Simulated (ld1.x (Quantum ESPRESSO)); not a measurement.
# A PAW potential for Eu, from input to tests

Task: generate the file, and judge it by its errors in other configurations, its logarithmic derivatives, its ghosts and its cutoff.

The numbers are computed with ld1.x (Quantum ESPRESSO) 7.5 (PBE, scalar-relativistic, spin-unpolarised reference atom).

## 1. The atom and the settings

The settings as typed:

| Property | Result |
| --- | --- |
| element | europium (Eu, Z = 63) |
| type | PAW |
| frozen core | [Kr] 4d10 |
| valence charge | 17 |
| reference configuration | 4f7 5s2 5p6 5d0 6s2 6p0 |
| partial waves | 5s (bound): rcut 1.75, rcutus 2.05 bohr; 6s (bound): rcut 1.75, rcutus 2.05 bohr; 5p (bound): rcut 2.85, rcutus 3.05 bohr; 6p (bound, empty): rcut 2.85, rcutus 3.05 bohr; 5d (bound, empty): rcut 1.90, rcutus 2.45 bohr; 5d channel at 0.45 Ry: rcut 1.90, rcutus 2.45 bohr; 4f (bound): rcut 1.00, rcutus 1.20 bohr; 4f channel at 1.25 Ry: rcut 1.00, rcutus 1.20 bohr |
| local potential | all-electron potential smoothed inside 1.00 bohr (lloc = -1) |
| core correction | Bessel-smoothed model core inside 0.65 bohr |
| augmentation charge | GAUSS, radius 1.00 bohr |

## 2. The generation run

Contents of Eu.in:

```
 &input
   title='Eu', zed=63., rel=1, dft='PBE', iswitch=3,
   config='[Xe] 4f7 5d0 6s2 6p0',
   nld=4, rlderiv=3.30, eminld=-5.0, emaxld=5.0, deld=0.02
 /
 &inputp
   pseudotype=3, lpaw=.true., tm=.true., lloc=-1, rcloc=1.00,
   nlcc=.true., new_core_ps=.true., rcore=0.65,
   which_augfun='GAUSS', rmatch_augfun=1.00,
   file_pseudopw='Eu.UPF', file_wfcaegen='ae.wfc', file_wfcncgen='nc.wfc', file_beta='beta', file_chi='chi', file_wfcusgen='us.wfc'
 /
8
5S  1  0   2.00   0.00  1.75  2.05  0.0
6S  2  0   2.00   0.00  1.75  2.05  0.0
5P  2  1   6.00   0.00  2.85  3.05  0.0
6P  3  1   0.00   0.00  2.85  3.05  0.0
5D  3  2   0.00   0.00  1.90  2.45  0.0
5D  3  2   0.00   0.45  1.90  2.45  0.0
4F  4  3   7.00   0.00  1.00  1.20  0.0
4F  4  3   0.00   1.25  1.00  1.20  0.0
 &test
   configts(1)='4f7 5s2 5p6 5d0 6s2 6p0'
 /
```

Command:

```sh
ld1.x < Eu.in > Eu.out
```

What the program wrote to Eu.out (without the banner and most projector matrices):

```text
     Program LD1 v.7.5
     --------------------------- All-electron run ----------------------------

     Eu
     scalar relativistic calculation

     atomic number is 63.00
     dft =PBE   lsd =0 sic =0 latt =0  beta=0.20 tr2=1.0E-14
     Exchange-correlation= PBE
                           (   1   4   3   4   0   0   0)
     mesh =1261 r(mesh) = 100.16965 a.u. xmin = -7.00 dx = 0.01250
     1 Ry =  13.60569312 eV, c = 137.03599908

     n l     nl                  e(Ry)          e(Ha)          e(eV)
     1 0     1S 1( 2.00)     -3555.2366     -1777.6183    -48371.4578
     2 0     2S 1( 2.00)      -583.8115      -291.9057     -7943.1601
     2 1     2P 1( 6.00)      -520.1192      -260.0596     -7076.5819
     3 0     3S 1( 2.00)      -128.4701       -64.2351     -1747.9252
     3 1     3P 1( 6.00)      -108.6520       -54.3260     -1478.2859
     4 0     4S 1( 2.00)       -25.5039       -12.7520      -346.9986
     4 1     4P 1( 6.00)       -18.9862        -9.4931      -258.3200
     3 2     3D 1(10.00)       -82.1721       -41.0860     -1118.0082
     5 0     5S 1( 2.00)        -3.2828        -1.6414       -44.6643
     5 1     5P 1( 6.00)        -1.7473        -0.8736       -23.7732
     4 2     4D 1(10.00)        -9.9095        -4.9548      -134.8257
     4 3     4F 1( 7.00)        -0.1997        -0.0998        -2.7164
     5 2     5D 1( 0.00)        -0.1144        -0.0572        -1.5568
     6 0     6S 1( 2.00)        -0.2663        -0.1331        -3.6227
     6 1     6P 1( 0.00)        -0.0879        -0.0440        -1.1962

     final scf error:  7.6E-16 reached in  30 iterations

     Etot =  -21688.134433 Ry,  -10844.067217 Ha, -295082.101508 eV

     Ekin =   23237.148930 Ry,   11618.574465 Ha,  316157.517392 eV
     Encl =  -52865.583343 Ry,  -26432.791672 Ha, -719272.903739 eV
     Eh   =    8424.299131 Ry,    4212.149565 Ha,  114618.428746 eV
     Exc  =    -483.999150 Ry,    -241.999575 Ha,   -6585.143907 eV

     normalization and overlap integrals

     s(1S/1S) =  1.000000  <r> =   0.0223  <r2> =    0.0007  r(max) =   0.0142
     s(2S/2S) =  1.000000  <r> =   0.0951  <r2> =    0.0107  r(max) =   0.0806
     s(2P/2P) =  1.000000  <r> =   0.0839  <r2> =    0.0086  r(max) =   0.0652
     s(3S/3S) =  1.000000  <r> =   0.2495  <r2> =    0.0711  r(max) =   0.2275
     s(3P/3P) =  1.000000  <r> =   0.2480  <r2> =    0.0713  r(max) =   0.2247
     s(4S/4S) =  1.000000  <r> =   0.5660  <r2> =    0.3615  r(max) =   0.5256
     s(4P/4P) =  1.000000  <r> =   0.5994  <r2> =    0.4086  r(max) =   0.5526
     s(3D/3D) =  1.000000  <r> =   0.2259  <r2> =    0.0600  r(max) =   0.1839
     s(5S/5S) =  1.000000  <r> =   1.3808  <r2> =    2.1470  r(max) =   1.2298
     s(5P/5P) =  1.000000  <r> =   1.6302  <r2> =    3.0277  r(max) =   1.4111
     s(4D/4D) =  1.000000  <r> =   0.6541  <r2> =    0.4967  r(max) =   0.5737
     s(4F/4F) =  1.000000  <r> =   0.9778  <r2> =    1.3493  r(max) =   0.5956
     s(5D/5D) =  1.000000  <r> =   3.3753  <r2> =   14.4915  r(max) =   2.1584
     s(6S/6S) =  1.000000  <r> =   4.2666  <r2> =   20.7166  r(max) =   3.6034
     s(6P/6P) =  1.000000  <r> =   6.0331  <r2> =   41.9713  r(max) =   4.9252

     ------------------------ End of All-electron run ------------------------

     --------------------- Generating PAW atomic setup --------------------

      Generating local potential from pseudized AE potential:
      Matching radius rcloc =   1.0000

      Local pseudo, rcloc= 1.007 Estimated cut-off energy=    24.44 Ry

      Computing core charge for nlcc:

       r > 0.65 : true rho core
      Core charge pseudized with two Bessel functions
      Integrated core pseudo-charge :  24.80
      Wfc-us  5S rcutus= 2.028  Estimated cut-off energy=    13.08 Ry
      Wfc-us  6S rcutus= 2.028  Estimated cut-off energy=    25.52 Ry
      Wfc-us  5P rcutus= 3.025  Estimated cut-off energy=     9.57 Ry
      Wfc-us  6P rcutus= 3.025  Estimated cut-off energy=    17.95 Ry
      Wfc-us  5D rcutus= 2.477  Estimated cut-off energy=    18.26 Ry
      Wfc-us  5D rcutus= 2.477  Estimated cut-off energy=    19.90 Ry
      Wfc-us  4F rcutus= 1.199  Estimated cut-off energy=   109.38 Ry
      Wfc-us  4F rcutus= 1.199  Estimated cut-off energy=   127.44 Ry

     Required augmentation: GAUSS   radius:    1.000000
     Message from routine us2paw:
     GAUSS augmentation functions are ususally harder than BESSEL; use BESSEL instead unless you have discontinuity in local potential

     Estimated PAW energy = -641.978198 Ryd

     The PAW screened D coefficients
    21.52714     7.88824     0.00000     0.00000     0.00000     0.00000
     0.00000     0.00000
     7.88824     2.90728     0.00000     0.00000     0.00000     0.00000
     0.00000     0.00000
     0.00000     0.00000     0.04834     1.63296     0.00000     0.00000
     0.00000     0.00000
     0.00000     0.00000     1.63296     1.78255     0.00000     0.00000
     0.00000     0.00000
     0.00000     0.00000     0.00000     0.00000     0.25163     0.24367
     0.00000     0.00000
     0.00000     0.00000     0.00000     0.00000     0.24367     0.23942
     0.00000     0.00000
     0.00000     0.00000     0.00000     0.00000     0.00000     0.00000
    -1.92147    -1.00817
     0.00000     0.00000     0.00000     0.00000     0.00000     0.00000
    -1.00817    -0.49595

     The PAW descreened D coefficients (US)
   -11.30449    -3.96056     0.00000     0.00000     0.00000     0.00000
     0.00000     0.00000
    -3.96056    -1.44160     0.00000     0.00000     0.00000     0.00000
     0.00000     0.00000
     0.00000     0.00000    21.69054    -7.79627     0.00000     0.00000
     0.00000     0.00000
     0.00000     0.00000    -7.79627   -10.57152     0.00000     0.00000
     0.00000     0.00000
     0.00000     0.00000     0.00000     0.00000     0.31392     0.47368
     0.00000     0.00000
     0.00000     0.00000     0.00000     0.00000     0.47368     0.60842
     0.00000     0.00000
     0.00000     0.00000     0.00000     0.00000     0.00000     0.00000
    16.51034    10.80274
     0.00000     0.00000     0.00000     0.00000     0.00000     0.00000
    10.80274     7.14948

     ------------------- End of pseudopotential generation -------------------

     [... the all-electron block is printed once more ...]


     Computing logarithmic derivative in   3.28096
     Computing logarithmic derivative in   3.28096
     Computing the partial wave expansion
     R is outside the sphere for l=    0 j= 0.00
     R is outside the sphere for l=    0 j= 0.00
     R is outside the sphere for l=    1 j= 0.00
     R is outside the sphere for l=    1 j= 0.00
     R is outside the sphere for l=    2 j= 0.00
     R is outside the sphere for l=    2 j= 0.00
     R is outside the sphere for l=    3 j= 0.00
     R is outside the sphere for l=    3 j= 0.00

     ---------------------- Testing the pseudopotential ----------------------

     Eu
     scalar relativistic calculation

     atomic number is 63.00   valence charge is 17.00
     dft = SLA  PW   PBX  PBC   lsd =0 sic =0 latt =0  beta=0.20 tr2=1.0E-14
     mesh =1261 r(mesh) = 100.16965 xmin = -7.00 dx = 0.01250

     n l     nl             e AE (Ry)        e PS (Ry)    De AE-PS (Ry)
     4 3     4F   1( 7.00)       -0.19965       -0.19973        0.00008
     1 0     5S   1( 2.00)       -3.28277       -3.28280        0.00003
     2 1     5P   1( 6.00)       -1.74730       -1.74732        0.00002
     3 2     5D   1( 0.00)       -0.11443       -0.11447        0.00004
     2 0     6S   1( 2.00)       -0.26626       -0.26629        0.00003
     3 1     6P   1( 0.00)       -0.08792       -0.08794        0.00002

     eps = 9.5E-15  iter = 27

     Etot =  -21688.134433 Ry,  -10844.067217 Ha, -295082.101508 eV
     Etotps =  -641.978145 Ry,    -320.989072 Ha,   -8734.557626 eV

     Ekin =     369.538894 Ry,     184.769447 Ha,    5027.832789 eV
     Encl =    -704.752907 Ry,    -352.376453 Ha,   -9588.651780 eV
     Ehrt =     177.234752 Ry,      88.617376 Ha,    2411.401649 eV
     Ecxc =    -483.998884 Ry,    -241.999442 Ha,   -6585.140284 eV
     (Ecc =     -86.763665 Ry,     -43.381832 Ha,   -1180.479799 eV)

     ---------------------- End of pseudopotential test ----------------------
```

It took 5.1 s on 1 thread, shared host. This counts the later configuration tests of the new file too.

All-electron and pseudo partial waves u(r) = r·R(r), from the program's wave files:

| r (bohr) | 4f AE | 4f PS |
| --- | --- | --- |
| 0.152 | 0.1931 | 0.0049 |
| 0.305 | 0.6737 | 0.0664 |
| 0.458 | 0.9629 | 0.2530 |
| 0.610 | 1.0254 | 0.5293 |
| 0.762 | 0.9685 | 0.7582 |
| 0.915 | 0.8679 | 0.8279 |
| 1.068 | 0.7606 | 0.7604 |
| 1.220 | 0.6612 | 0.6612 |
| 1.372 | 0.5728 | 0.5728 |
| 1.525 | 0.4955 | 0.4955 |
| 1.678 | 0.4290 | 0.4290 |
| 1.830 | 0.3725 | 0.3725 |
| 1.982 | 0.3243 | 0.3243 |
| 2.135 | 0.2830 | 0.2830 |
| 2.288 | 0.2478 | 0.2478 |
| 2.440 | 0.2180 | 0.2180 |
| 2.592 | 0.1925 | 0.1925 |
| 2.745 | 0.1704 | 0.1704 |
| 2.898 | 0.1515 | 0.1515 |
| 3.050 | 0.1352 | 0.1352 |
| 3.202 | 0.1211 | 0.1211 |
| 3.355 | 0.1088 | 0.1088 |
| 3.508 | 0.0980 | 0.0980 |
| 3.660 | 0.0886 | 0.0886 |
| 3.812 | 0.0803 | 0.0803 |
| 3.965 | 0.0729 | 0.0729 |

## 3. Configuration tests

Contents of Eu.test.in:

```
 &input
   title='Eu', zed=63., rel=1, dft='PBE', iswitch=2,
   config='[Xe] 4f7 5d0 6s2 6p0'
 /
 &test
   file_pseudo='Eu.UPF', nconf=8,
   configts(1)='4f7 5s2 5p6 5d0 6s2 6p0',
   configts(2)='4f7 5s2 5p6 5d0 6s1 6p0',
   configts(3)='4f7 5s2 5p6 5d0 6s0 6p0',
   configts(4)='4f6 5s2 5p6 5d0 6s0 6p0',
   configts(5)='4f7 5s2 5p6 5d1 6s1 6p0',
   configts(6)='4f7 5s2 5p6 5d0 6s1 6p1',
   configts(7)='4f7 5s2 5p6 5d0 6s0 6p1',
   configts(8)='4f7 5s1 5p6 5d0 6s2 6p0'
 /
```

Command:

```sh
ld1.x < Eu.test.in > Eu.test.out
```

Eu.test.out, the pseudopotential blocks, each with the warnings that came before it:

```text
     ---------------------- Testing the pseudopotential ----------------------

     Eu
     scalar relativistic calculation

     atomic number is 63.00   valence charge is 17.00
     dft =SLA  PW   PBX  PBC   lsd =0 sic =0 latt =0  beta=0.20 tr2=1.0E-14
     mesh =1261 r(mesh) = 100.16965 xmin = -7.00 dx = 0.01250

     n l     nl             e AE (Ry)        e PS (Ry)    De AE-PS (Ry)
     4 3     4F   1( 7.00)       -0.19965       -0.19973        0.00008
     1 0     5S   1( 2.00)       -3.28277       -3.28280        0.00003
     2 1     5P   1( 6.00)       -1.74730       -1.74732        0.00002
     3 2     5D   1( 0.00)       -0.11443       -0.11447        0.00004
     2 0     6S   1( 2.00)       -0.26626       -0.26629        0.00003
     3 1     6P   1( 0.00)       -0.08792       -0.08794        0.00002

     eps = 4.8E-15  iter = 32

     Etot =  -21688.134426 Ry,  -10844.067213 Ha, -295082.101416 eV
     Etotps =  -641.978138 Ry,    -320.989069 Ha,   -8734.557533 eV

     Ekin =     369.538908 Ry,     184.769454 Ha,    5027.832975 eV
     Encl =    -704.752918 Ry,    -352.376459 Ha,   -9588.651933 eV
     Ehrt =     177.234756 Ry,      88.617378 Ha,    2411.401704 eV
     Ecxc =    -483.998883 Ry,    -241.999442 Ha,   -6585.140278 eV
     (Ecc =     -86.763665 Ry,     -43.381832 Ha,   -1180.479799 eV)

     ---------------------- End of pseudopotential test ----------------------

     Warning: convergence not achieved
     Warning: n=2, l=1 expected 0 nodes, found 1
     ---------------------- Testing the pseudopotential ----------------------

     Eu
     [...]
     n l     nl             e AE (Ry)        e PS (Ry)    De AE-PS (Ry)
     4 3     4F   1( 7.00)       -0.65419       -0.64346       -0.01073  !
     1 0     5S   1( 2.00)       -3.74202       -3.73472       -0.00730  !
     2 1     5P   1( 6.00)       -2.20537       -2.18438       -0.02099  !
     3 2     5D   1( 0.00)       -0.52385       -0.52256       -0.00128
     2 0     6S   1( 1.00)       -0.62670       -0.62615       -0.00054
     3 1     6P   1( 0.00)       -0.39243       -0.40081        0.00838  !

     eps = 7.3E-04  iter =201

     Etot =  -21687.692061 Ry,  -10843.846031 Ha, -295076.082731 eV
     Etotps =  -641.552466 Ry,    -320.776233 Ha,   -8728.765977 eV
     dEtot_ae =       0.442365 Ry
     dEtot_ps =       0.425672 Ry,   Delta E=       0.016694 Ry

     [...]
     ---------------------- End of pseudopotential test ----------------------

     Warning: convergence not achieved
     ---------------------- Testing the pseudopotential ----------------------

     Eu
     [...]
     n l     nl             e AE (Ry)        e PS (Ry)    De AE-PS (Ry)
     4 3     4F   1( 7.00)       -1.18690       -1.19947        0.01257  !
     1 0     5S   1( 2.00)       -4.28010       -4.28905        0.00895  !
     2 1     5P   1( 6.00)       -2.73905       -2.75236        0.01331  !
     3 2     5D   1( 0.00)       -1.00115       -1.00460        0.00345
     2 0     6S   1( 0.00)       -1.02646       -1.02785        0.00139
     3 1     6P   1( 0.00)       -0.72712       -0.69866       -0.02846  !

     eps = 6.3E-03  iter =201

     Etot =  -21686.866256 Ry,  -10843.433128 Ha, -295064.847080 eV
     Etotps =  -640.764904 Ry,    -320.382452 Ha,   -8718.050649 eV
     dEtot_ae =       1.268170 Ry
     dEtot_ps =       1.213234 Ry,   Delta E=       0.054937 Ry

     [...]
     ---------------------- End of pseudopotential test ----------------------
```

7 tests gave no usable energy difference (4f7 5s2 5p6 5d0 6s1 6p0; 4f7 5s2 5p6 5d0 6s0 6p0; 4f6 5s2 5p6 5d0 6s0 6p0; 4f7 5s2 5p6 5d1 6s1 6p0; others); the test run stopped with "negative rho".

## 4. Logarithmic derivatives

Taken from the files of the generation run. The phase is arctan(r·u′/u) with u = r·R, unwrapped, with energies in Ry. A pole is an energy at which the radial function vanishes at the test radius. The pseudo phase is shifted by a multiple of π to meet the all-electron one at the reference energy. Levels narrower than the energy grid can be missing from the poles. Left out: s, p, where the overlap operator is not positive , so their phases aren't trusted. The last column is the largest difference on the grid between −1 and +1 Ry.

```tsv
channel	radius (bohr)	reference (Ry)	poles AE	poles PS	window around the reference with phases within 0.05 rad (Ry)	largest difference near zero (rad)
d	3.28	-0.11	0.45, 4.69	0.45, 3.95	below 2.1	0.000
f	3.28	-0.20	-0.18, 2.82	-0.18, 2.82	the whole range	0.000
```

Phases (rad) along the scan:

| E (Ry) | d AE | d PS | f AE | f PS |
| --- | --- | --- | --- | --- |
| -5.00 | 1.433 | 1.433 | 1.442 | 1.442 |
| -4.48 | 1.425 | 1.425 | 1.435 | 1.435 |
| -3.96 | 1.415 | 1.415 | 1.427 | 1.427 |
| -3.44 | 1.403 | 1.403 | 1.419 | 1.419 |
| -2.92 | 1.388 | 1.388 | 1.408 | 1.408 |
| -2.40 | 1.367 | 1.367 | 1.394 | 1.394 |
| -1.88 | 1.337 | 1.337 | 1.376 | 1.376 |
| -1.36 | 1.287 | 1.287 | 1.352 | 1.352 |
| -0.84 | 1.175 | 1.175 | 1.313 | 1.313 |
| -0.32 | 0.570 | 0.570 | 1.179 | 1.179 |
| 0.20 | -1.404 | -1.404 | -1.918 | -1.918 |
| 0.72 | -1.669 | -1.669 | -2.152 | -2.152 |
| 1.24 | -1.823 | -1.823 | -3.118 | -3.118 |
| 1.76 | -2.103 | -2.111 | -4.316 | -4.316 |
| 2.28 | -3.320 | -3.411 | -4.593 | -4.593 |
| 2.80 | -4.316 | -4.363 | -4.709 | -4.710 |
| 3.32 | -4.537 | -4.577 | -4.794 | -4.794 |
| 3.84 | -4.629 | -4.688 | -4.894 | -4.894 |
| 4.36 | -4.685 | -4.865 | -5.110 | -5.111 |
| 4.88 | -4.727 | -7.613 | -6.334 | -6.338 |

## 5. Plane-wave convergence, by spherical Bessel functions

This step uses the generator's waves and projectors in a separate script. Basis: spherical Bessel functions vanishing at 20 bohr, q² up to the cutoff; potential fixed at the reference.

No cutoffs are read. The overlap operator is not positive in s, p (lowest eigenvalue -1.241), so the test is not defined there. The ghost test is not conclusive.

## 6. Outcome

```
                                                quantity                        value
                                                 cutoffs               not determined
                                            bound ghosts               not determined
                                     configuration tests  no usable energy difference
largest phase difference near zero energy, channels read                    0.000 rad
         lowest eigenvalue of the overlap (Bessel basis)                   -1.241 (p)
```

**Reading.** The overlap operator is not positive definite in s, p, so a plane-wave run would break down once the basis is large enough. No cutoffs are read. Ghosts could not be judged. All of this concerns the isolated atom, not yet a solid.
